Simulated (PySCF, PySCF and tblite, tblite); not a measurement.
# C8H4ClF13: conformers and averaged spectra, part 3 of 4

PySCF and tblite. Atoms count from 0. Earlier steps stand in the parts before.

## 10. Shieldings, conformer 2: WP04/6-31G*

Job settings and geometry (Å):

```
{"job": {"xc": "WP04", "basis": "6-31G*", "kind": "nmr", "pop": false}, "charge": 0, "multiplicity": 1}
C     -3.084060     1.670939     0.587537
C     -2.346652     0.844420    -0.447258
F     -3.046702    -0.292677    -0.705163
Cl    -2.165676     1.747479    -1.980905
C     -0.935496     0.450415     0.081945
F     -0.309526     1.598490     0.413745
F     -1.088912    -0.243298     1.232768
C      0.024116    -0.365536    -0.844596
F      0.438486     0.432043    -1.866212
C     -0.675428    -1.611555    -1.484612
F     -1.387142    -2.284415    -0.589455
F      0.203302    -2.457300    -2.010375
F     -1.477621    -1.233319    -2.471332
C      1.309880    -0.859064    -0.096557
F      2.168652    -1.322985    -1.034966
F      0.996158    -1.897408     0.691304
C      2.114137     0.191473     0.734986
F      1.470872     0.487099     1.872124
F      2.241135     1.331596     0.026322
C      3.547253    -0.330677     1.045500
F      3.503384    -1.556624     1.582309
F      4.120718     0.484894     1.939722
H     -3.183334     1.094090     1.505534
H     -4.073099     1.903471     0.201959
H     -2.544010     2.591586     0.787063
H      4.158519    -0.350525     0.129554
```

The log of the run:

```text
coarse grid: 26912 points
cycle   1  E = -2097.2172574621  dE =  4.009e+00  |g| = 2.631e+00  |ddm| = 5.444e+00
cycle   2  E = -2093.9517257823  dE =  3.266e+00  |g| = 5.271e+00  |ddm| = 5.146e+00
cycle   3  E = -2098.3152328494  dE = -4.364e+00  |g| = 3.520e-01  |ddm| = 3.874e+00
cycle   4  E = -2098.3339423777  dE = -1.871e-02  |g| = 2.015e-01  |ddm| = 4.789e-01
cycle   5  E = -2098.3409885958  dE = -7.046e-03  |g| = 6.584e-02  |ddm| = 1.834e-01
cycle   6  E = -2098.3417541577  dE = -7.656e-04  |g| = 1.079e-02  |ddm| = 5.394e-02
cycle   7  E = -2098.3417750394  dE = -2.088e-05  |g| = 3.220e-03  |ddm| = 1.020e-02
cycle   8  E = -2098.3417767389  dE = -1.700e-06  |g| = 8.706e-04  |ddm| = 2.764e-03
final grid: 273752 points
cycle   9  E = -2098.3209223582  dE = -1.091e-04  |g| = 1.665e-02  |ddm| = 5.572e-02
cycle  10  E = -2098.3208358428  dE =  8.652e-05  |g| = 2.801e-02  |ddm| = 3.002e-02
cycle  11  E = -2098.3209716479  dE = -1.358e-04  |g| = 1.821e-03  |ddm| = 1.937e-02
cycle  12  E = -2098.3209723536  dE = -7.057e-07  |g| = 4.307e-04  |ddm| = 1.928e-03
cycle  13  E = -2098.3209723876  dE = -3.400e-08  |g| = 1.583e-04  |ddm| = 3.987e-04
cycle  14  E = -2098.3209723916  dE = -4.064e-09  |g| = 3.840e-05  |ddm| = 1.339e-04
cycle  15  E = -2098.3209723919  dE = -2.656e-10  |g| = 1.119e-05  |ddm| = 3.743e-05
converged SCF energy = -2098.3209723919

GIAO shielding tensors (ppm)
atom      isotropic    diamagn.    paramagn.     s11        s22        s33       span
  0 C      159.744     249.827     -90.083    145.080    149.775    184.376     39.296
  1 C       69.338     248.991    -179.653     42.257     73.408     92.348     50.091
  2 F      317.448     475.981    -158.533    259.820    324.942    367.581    107.761
  3 Cl     645.430    1148.900    -503.470    364.989    546.192   1025.109    660.120
  4 C       69.194     247.133    -177.940     55.042     74.534     78.005     22.963
  5 F      309.275     480.769    -171.494    233.984    340.694    353.146    119.162
  6 F      310.051     481.937    -171.886    235.469    342.230    352.454    116.986
  7 C       90.172     254.970    -164.798     77.913     81.117    111.485     33.573
  8 F      366.735     476.030    -109.294    348.697    363.412    388.097     39.401
  9 C       63.340     247.035    -183.695     53.244     63.632     73.144     19.899
 10 F      269.894     479.534    -209.640    197.324    271.633    340.726    143.401
 11 F      275.717     474.196    -198.479    211.201    263.164    352.785    141.584
 12 F      270.064     473.768    -203.704    200.518    263.870    345.804    145.286
 13 C       68.872     251.639    -182.767     54.276     74.189     78.153     23.877
 14 F      316.635     473.817    -157.182    235.803    353.760    360.344    124.540
 15 F      310.862     479.125    -168.263    231.690    339.944    360.952    129.262
 16 C       70.888     241.734    -170.846     58.495     74.744     79.426     20.932
 17 F      327.581     480.321    -152.740    252.064    357.847    372.831    120.767
 18 F      322.887     479.014    -156.127    245.165    357.357    366.140    120.974
 19 C       74.949     242.797    -167.849     58.014     76.562     90.270     32.256
 20 F      334.504     473.891    -139.387    245.703    356.534    401.275    155.571
 21 F      339.117     465.797    -126.680    245.519    362.192    409.641    164.122
 22 H       30.529      30.105       0.424     25.676     30.001     35.910     10.234
 23 H       30.673      26.545       4.128     26.732     29.031     36.255      9.523
 24 H       30.698      29.927       0.771     26.811     29.743     35.541      8.729
 25 H       26.288      24.714       1.574     23.774     26.882     28.207      4.433
```

Wall time 2.2 min (1 thread of Intel Xeon 6975P-C, shared host); peak memory 2 GiB.

In short: HOMO -10.20 eV, LUMO -2.40 eV; dipole 1.54 D.

## 11. Single-point energy, conformer 2: PBE0/6-31G*

The job, as its differences from that of step 10:

```diff
@@ -1,2 +1,2 @@
-{"job": {"xc": "WP04", "basis": "6-31G*", "kind": "nmr", "pop": false}, "charge": 0, "multiplicity": 1}
+{"job": {"xc": "PBE0", "basis": "6-31G*", "kind": "sp"}, "charge": 0, "multiplicity": 1}
 C     -3.084060     1.670939     0.587537
```

The log of the run:

```text
coarse grid: 26912 points
cycle   1  E = -2063.0042948741  dE =  4.022e+00  |g| = 1.868e+00  |ddm| = 5.299e+00
cycle   2  E = -2061.9032773957  dE =  1.101e+00  |g| = 3.238e+00  |ddm| = 3.510e+00
cycle   3  E = -2063.6131254217  dE = -1.710e+00  |g| = 1.380e-01  |ddm| = 2.415e+00
cycle   4  E = -2063.6149670651  dE = -1.842e-03  |g| = 1.064e-01  |ddm| = 1.932e-01
cycle   5  E = -2063.6170029636  dE = -2.036e-03  |g| = 1.833e-02  |ddm| = 8.449e-02
cycle   6  E = -2063.6170591347  dE = -5.617e-05  |g| = 5.068e-03  |ddm| = 1.863e-02
cycle   7  E = -2063.6170638381  dE = -4.703e-06  |g| = 1.272e-03  |ddm| = 4.670e-03
final grid: 273752 points
cycle   8  E = -2063.6263326932  dE = -8.929e-05  |g| = 1.461e-02  |ddm| = 4.069e-02
cycle   9  E = -2063.6262860666  dE =  4.663e-05  |g| = 2.246e-02  |ddm| = 2.604e-02
cycle  10  E = -2063.6263715109  dE = -8.544e-05  |g| = 1.054e-03  |ddm| = 1.551e-02
cycle  11  E = -2063.6263717360  dE = -2.252e-07  |g| = 4.087e-04  |ddm| = 1.319e-03
cycle  12  E = -2063.6263717695  dE = -3.343e-08  |g| = 1.188e-04  |ddm| = 3.966e-04
cycle  13  E = -2063.6263717717  dE = -2.225e-09  |g| = 3.457e-05  |ddm| = 1.120e-04
cycle  14  E = -2063.6263717719  dE = -2.055e-10  |g| = 7.570e-06  |ddm| = 3.217e-05
converged SCF energy = -2063.6263717719
```

Wall time 63 s (1 thread of Intel Xeon 6975P-C, shared host); peak memory 1.6 GiB.

Key values: HOMO -8.95 eV, LUMO 0.13 eV; dipole 1.36 D.

## 12. Shieldings, conformer 3: WP04/6-31G*

Job settings and geometry (Å):

```
{"job": {"xc": "WP04", "basis": "6-31G*", "kind": "nmr", "pop": false}, "charge": 0, "multiplicity": 1}
C     -3.525666     0.950552    -0.393051
C     -2.433812    -0.090940    -0.540150
F     -2.826527    -1.251507     0.053416
Cl    -2.102699    -0.433389    -2.263718
C     -1.126376     0.393640     0.152639
F     -0.796508     1.582531    -0.393033
F     -1.401027     0.636353     1.454618
C      0.142276    -0.522529     0.093261
F      0.567538    -0.578282    -1.197303
C     -0.138543    -1.994332     0.539018
F     -0.891185    -2.047442     1.629546
F      0.993235    -2.641289     0.803284
F     -0.746448    -2.660444    -0.431526
C      1.282976     0.076368     0.987655
F      1.248823    -0.508442     2.196809
F      1.093406     1.390923     1.226915
C      2.725366    -0.070828     0.388082
F      2.861929    -1.202706    -0.314596
F      3.586648    -0.155326     1.422620
C      3.128892     1.167969    -0.462623
F      2.136527     1.531394    -1.287994
F      4.191009     0.860480    -1.215387
H     -3.717518     1.125915     0.664139
H     -4.429614     0.571871    -0.862393
H     -3.224944     1.877139    -0.872794
H      3.381199     2.014935     0.195479
```

The log of the run:

```text
coarse grid: 26912 points
cycle   1  E = -2097.2168215143  dE =  4.014e+00  |g| = 2.628e+00  |ddm| = 5.469e+00
cycle   2  E = -2093.9373579671  dE =  3.279e+00  |g| = 5.277e+00  |ddm| = 5.122e+00
cycle   3  E = -2098.3128568289  dE = -4.375e+00  |g| = 3.530e-01  |ddm| = 3.839e+00
cycle   4  E = -2098.3319836884  dE = -1.913e-02  |g| = 1.973e-01  |ddm| = 4.752e-01
cycle   5  E = -2098.3387481077  dE = -6.764e-03  |g| = 6.310e-02  |ddm| = 1.771e-01
cycle   6  E = -2098.3394480988  dE = -7.000e-04  |g| = 9.414e-03  |ddm| = 5.052e-02
cycle   7  E = -2098.3394643690  dE = -1.627e-05  |g| = 2.771e-03  |ddm| = 9.201e-03
cycle   8  E = -2098.3394656953  dE = -1.326e-06  |g| = 7.738e-04  |ddm| = 2.415e-03
final grid: 273752 points
cycle   9  E = -2098.3186485744  dE = -1.098e-04  |g| = 1.628e-02  |ddm| = 5.647e-02
cycle  10  E = -2098.3185667959  dE =  8.178e-05  |g| = 2.728e-02  |ddm| = 2.916e-02
cycle  11  E = -2098.3186954305  dE = -1.286e-04  |g| = 1.756e-03  |ddm| = 1.879e-02
cycle  12  E = -2098.3186960776  dE = -6.471e-07  |g| = 4.190e-04  |ddm| = 1.845e-03
cycle  13  E = -2098.3186961103  dE = -3.268e-08  |g| = 1.415e-04  |ddm| = 3.796e-04
cycle  14  E = -2098.3186961134  dE = -3.190e-09  |g| = 3.829e-05  |ddm| = 1.183e-04
cycle  15  E = -2098.3186961137  dE = -2.674e-10  |g| = 9.246e-06  |ddm| = 3.664e-05
converged SCF energy = -2098.3186961137

GIAO shielding tensors (ppm)
atom      isotropic    diamagn.    paramagn.     s11        s22        s33       span
  0 C      159.732     249.180     -89.447    144.836    149.836    184.525     39.689
  1 C       69.400     249.248    -179.847     42.244     73.327     92.630     50.386
  2 F      317.480     476.261    -158.781    259.238    324.835    368.366    109.128
  3 Cl     644.851    1150.275    -505.425    365.969    544.548   1024.036    658.067
  4 C       68.322     247.114    -178.793     55.361     72.678     76.927     21.567
  5 F      313.141     480.363    -167.221    234.695    348.114    356.615    121.921
  6 F      314.099     479.314    -165.215    238.265    347.864    356.168    117.903
  7 C       89.325     255.591    -166.265     77.939     82.511    107.526     29.587
  8 F      364.688     479.552    -114.864    346.883    369.061    378.121     31.238
  9 C       63.784     247.884    -184.100     53.076     65.316     72.959     19.883
 10 F      271.962     477.676    -205.714    200.358    273.516    342.013    141.655
 11 F      274.584     475.422    -200.838    210.896    256.558    356.297    145.401
 12 F      272.867     475.989    -203.122    204.696    267.976    345.928    141.232
 13 C       67.488     248.541    -181.053     57.304     66.424     78.735     21.431
 14 F      306.982     474.354    -167.373    226.600    338.899    355.446    128.846
 15 F      315.067     480.255    -165.187    234.315    347.275    363.612    129.296
 16 C       69.309     249.931    -180.622     57.987     69.428     80.513     22.526
 17 F      323.710     477.261    -153.551    246.017    352.098    373.016    126.999
 18 F      318.971     466.480    -147.509    236.915    352.953    367.044    130.129
 19 C       74.696     239.867    -165.171     58.068     75.712     90.308     32.240
 20 F      332.411     484.914    -152.503    244.771    355.618    396.844    152.073
 21 F      338.089     465.073    -126.984    248.739    359.986    405.542    156.803
 22 H       30.553      28.923       1.631     25.661     29.907     36.092     10.431
 23 H       30.691      26.488       4.203     26.780     29.046     36.246      9.466
 24 H       30.737      29.518       1.218     26.815     29.709     35.687      8.872
 25 H       26.448      25.112       1.336     23.945     26.322     29.078      5.133
```

Run time: 2.2 min. Hardware: 1 thread of Intel Xeon 6975P-C, shared host; peak memory 2 GiB.

Key values: HOMO -10.15 eV, LUMO -2.38 eV; dipole 2.94 D.

## 13. Single-point energy, conformer 3: PBE0/6-31G*

The job, as its differences from that of step 12:

```diff
@@ -1,2 +1,2 @@
-{"job": {"xc": "WP04", "basis": "6-31G*", "kind": "nmr", "pop": false}, "charge": 0, "multiplicity": 1}
+{"job": {"xc": "PBE0", "basis": "6-31G*", "kind": "sp"}, "charge": 0, "multiplicity": 1}
 C     -3.525666     0.950552    -0.393051
```

The log of the run:

```text
coarse grid: 26912 points
cycle   1  E = -2063.0032537560  dE =  4.026e+00  |g| = 1.865e+00  |ddm| = 5.318e+00
cycle   2  E = -2061.8952901397  dE =  1.108e+00  |g| = 3.244e+00  |ddm| = 3.497e+00
cycle   3  E = -2063.6114465322  dE = -1.716e+00  |g| = 1.371e-01  |ddm| = 2.398e+00
cycle   4  E = -2063.6133702513  dE = -1.924e-03  |g| = 1.026e-01  |ddm| = 1.906e-01
cycle   5  E = -2063.6152679274  dE = -1.898e-03  |g| = 1.739e-02  |ddm| = 8.129e-02
cycle   6  E = -2063.6153177980  dE = -4.987e-05  |g| = 4.732e-03  |ddm| = 1.737e-02
cycle   7  E = -2063.6153220038  dE = -4.206e-06  |g| = 1.026e-03  |ddm| = 4.229e-03
final grid: 273752 points
cycle   8  E = -2063.6247039824  dE = -8.917e-05  |g| = 1.437e-02  |ddm| = 4.151e-02
cycle   9  E = -2063.6246590195  dE =  4.496e-05  |g| = 2.204e-02  |ddm| = 2.577e-02
cycle  10  E = -2063.6247417352  dE = -8.272e-05  |g| = 1.067e-03  |ddm| = 1.525e-02
cycle  11  E = -2063.6247419619  dE = -2.266e-07  |g| = 4.063e-04  |ddm| = 1.295e-03
cycle  12  E = -2063.6247419939  dE = -3.203e-08  |g| = 1.130e-04  |ddm| = 3.743e-04
cycle  13  E = -2063.6247419959  dE = -2.004e-09  |g| = 3.302e-05  |ddm| = 1.041e-04
cycle  14  E = -2063.6247419961  dE = -1.901e-10  |g| = 6.793e-06  |ddm| = 2.973e-05
converged SCF energy = -2063.6247419961
```

Wall time 62 s (1 thread of Intel Xeon 6975P-C, shared host); peak memory 1.6 GiB.

In short: HOMO -8.89 eV, LUMO 0.13 eV; dipole 2.75 D.

## 14. Shieldings, conformer 4: WP04/6-31G*

Job settings and geometry (Å):

```
{"job": {"xc": "WP04", "basis": "6-31G*", "kind": "nmr", "pop": false}, "charge": 0, "multiplicity": 1}
C     -3.416734     0.783751     0.603286
C     -2.511159    -0.014351    -0.314012
F     -2.822718    -1.335620    -0.225017
Cl    -2.714037     0.493311    -2.017315
C     -1.021399     0.171359     0.102503
F     -0.776854     1.497622     0.101634
F     -0.883913    -0.240969     1.384261
C      0.097596    -0.518196    -0.744129
F      0.173897     0.095697    -1.955020
C     -0.197547    -2.033673    -1.006853
F      0.876343    -2.680409    -1.444941
F     -1.132574    -2.168148    -1.937228
F     -0.603256    -2.647771     0.098623
C      1.515756    -0.405762    -0.088815
F      2.417101    -0.799181    -1.008562
F      1.612733    -1.279927     0.935619
C      1.980986     0.985649     0.446554
F      1.294317     1.295485     1.562573
F      1.748116     1.944718    -0.459583
C      3.490575     0.941751     0.827206
F      3.800506     2.066395     1.486677
F      4.254802     0.894199    -0.269991
H     -4.447585     0.610818     0.305824
H     -3.188197     1.842689     0.528412
H     -3.277954     0.447178     1.629371
H      3.710153     0.075999     1.472199
```

The log of the run:

```text
coarse grid: 26912 points
cycle   1  E = -2097.2173760500  dE =  4.012e+00  |g| = 2.634e+00  |ddm| = 5.444e+00
cycle   2  E = -2093.9124278942  dE =  3.305e+00  |g| = 5.296e+00  |ddm| = 5.196e+00
cycle   3  E = -2098.3174738144  dE = -4.405e+00  |g| = 3.626e-01  |ddm| = 3.926e+00
cycle   4  E = -2098.3366792015  dE = -1.921e-02  |g| = 2.131e-01  |ddm| = 4.922e-01
cycle   5  E = -2098.3444293407  dE = -7.750e-03  |g| = 6.801e-02  |ddm| = 1.921e-01
cycle   6  E = -2098.3452499259  dE = -8.206e-04  |g| = 1.105e-02  |ddm| = 5.711e-02
cycle   7  E = -2098.3452725262  dE = -2.260e-05  |g| = 3.262e-03  |ddm| = 1.068e-02
cycle   8  E = -2098.3452742533  dE = -1.727e-06  |g| = 8.684e-04  |ddm| = 2.668e-03
final grid: 273752 points
cycle   9  E = -2098.3197162202  dE = -1.138e-04  |g| = 1.617e-02  |ddm| = 5.665e-02
cycle  10  E = -2098.3196357946  dE =  8.043e-05  |g| = 2.708e-02  |ddm| = 2.912e-02
cycle  11  E = -2098.3197627093  dE = -1.269e-04  |g| = 1.727e-03  |ddm| = 1.864e-02
cycle  12  E = -2098.3197633403  dE = -6.311e-07  |g| = 4.363e-04  |ddm| = 1.829e-03
cycle  13  E = -2098.3197633746  dE = -3.431e-08  |g| = 1.603e-04  |ddm| = 3.917e-04
cycle  14  E = -2098.3197633788  dE = -4.145e-09  |g| = 3.909e-05  |ddm| = 1.325e-04
cycle  15  E = -2098.3197633791  dE = -2.783e-10  |g| = 1.102e-05  |ddm| = 3.981e-05
converged SCF energy = -2098.3197633791

GIAO shielding tensors (ppm)
atom      isotropic    diamagn.    paramagn.     s11        s22        s33       span
  0 C      159.706     249.779     -90.073    145.041    149.702    184.375     39.334
  1 C       69.309     248.897    -179.587     42.144     73.368     92.416     50.272
  2 F      317.457     476.031    -158.573    259.633    325.049    367.690    108.057
  3 Cl     644.842    1148.859    -504.016    364.911    544.883   1024.733    659.821
  4 C       69.127     247.203    -178.075     54.943     74.614     77.825     22.882
  5 F      309.652     480.664    -171.012    234.703    340.985    353.268    118.565
  6 F      309.742     481.954    -172.212    234.875    341.916    352.434    117.559
  7 C       90.396     254.806    -164.410     78.039     81.313    111.836     33.797
  8 F      367.134     475.771    -108.637    348.937    364.468    387.997     39.060
  9 C       63.349     247.059    -183.710     53.276     63.602     73.170     19.894
 10 F      275.612     474.201    -198.589    211.083    263.144    352.609    141.526
 11 F      270.248     473.721    -203.472    201.032    264.275    345.437    144.405
 12 F      269.778     479.620    -209.841    196.867    271.161    341.307    144.440
 13 C       69.006     250.982    -181.976     54.500     74.418     78.101     23.601
 14 F      312.655     473.589    -160.934    233.902    342.780    361.284    127.381
 15 F      314.231     479.479    -165.248    230.204    352.759    359.729    129.526
 16 C       71.319     242.156    -170.837     58.389     75.094     80.475     22.086
 17 F      319.607     480.554    -160.947    246.549    351.378    360.895    114.347
 18 F      332.811     478.524    -145.713    254.989    364.935    378.509    123.520
 19 C       75.829     246.827    -170.998     56.512     77.647     93.327     36.815
 20 F      338.831     465.682    -126.851    241.521    367.880    407.090    165.569
 21 F      329.859     469.575    -139.716    237.236    353.387    398.953    161.718
 22 H       30.667      26.523       4.144     26.725     29.027     36.250      9.526
 23 H       30.691      29.881       0.810     26.793     29.747     35.533      8.740
 24 H       30.542      30.083       0.459     25.702     29.995     35.929     10.227
 25 H       26.378      26.095       0.283     23.832     27.472     27.829      3.997
```

Run time: 2.2 min. Hardware: 1 thread of Intel Xeon 6975P-C, shared host; peak memory 2 GiB.

Key values: HOMO -10.21 eV, LUMO -2.41 eV; dipole 2.36 D.

## 15. Single-point energy, conformer 4: PBE0/6-31G*

The job, as its differences from that of step 14:

```diff
@@ -1,2 +1,2 @@
-{"job": {"xc": "WP04", "basis": "6-31G*", "kind": "nmr", "pop": false}, "charge": 0, "multiplicity": 1}
+{"job": {"xc": "PBE0", "basis": "6-31G*", "kind": "sp"}, "charge": 0, "multiplicity": 1}
 C     -3.416734     0.783751     0.603286
```

The log of the run:

```text
coarse grid: 26912 points
cycle   1  E = -2063.0033775092  dE =  4.024e+00  |g| = 1.871e+00  |ddm| = 5.298e+00
cycle   2  E = -2061.8891009693  dE =  1.114e+00  |g| = 3.252e+00  |ddm| = 3.545e+00
cycle   3  E = -2063.6146691835  dE = -1.726e+00  |g| = 1.433e-01  |ddm| = 2.446e+00
cycle   4  E = -2063.6165979964  dE = -1.929e-03  |g| = 1.110e-01  |ddm| = 2.002e-01
cycle   5  E = -2063.6187819931  dE = -2.184e-03  |g| = 1.881e-02  |ddm| = 8.870e-02
cycle   6  E = -2063.6188422545  dE = -6.026e-05  |g| = 5.109e-03  |ddm| = 1.935e-02
cycle   7  E = -2063.6188470887  dE = -4.834e-06  |g| = 1.283e-03  |ddm| = 4.691e-03
final grid: 273752 points
cycle   8  E = -2063.6250365473  dE = -8.962e-05  |g| = 1.447e-02  |ddm| = 4.148e-02
cycle   9  E = -2063.6249907243  dE =  4.582e-05  |g| = 2.225e-02  |ddm| = 2.627e-02
cycle  10  E = -2063.6250747888  dE = -8.406e-05  |g| = 1.023e-03  |ddm| = 1.547e-02
cycle  11  E = -2063.6250749988  dE = -2.099e-07  |g| = 4.162e-04  |ddm| = 1.278e-03
cycle  12  E = -2063.6250750328  dE = -3.409e-08  |g| = 1.201e-04  |ddm| = 3.963e-04
cycle  13  E = -2063.6250750351  dE = -2.292e-09  |g| = 3.442e-05  |ddm| = 1.116e-04
cycle  14  E = -2063.6250750353  dE = -1.992e-10  |g| = 7.613e-06  |ddm| = 3.300e-05
converged SCF energy = -2063.6250750353
```

It took 62 s on 1 thread of Intel Xeon 6975P-C, shared host; peak memory 1.6 GiB.

In short: HOMO -8.96 eV, LUMO 0.11 eV; dipole 2.26 D.

[end of part 3 of 4]
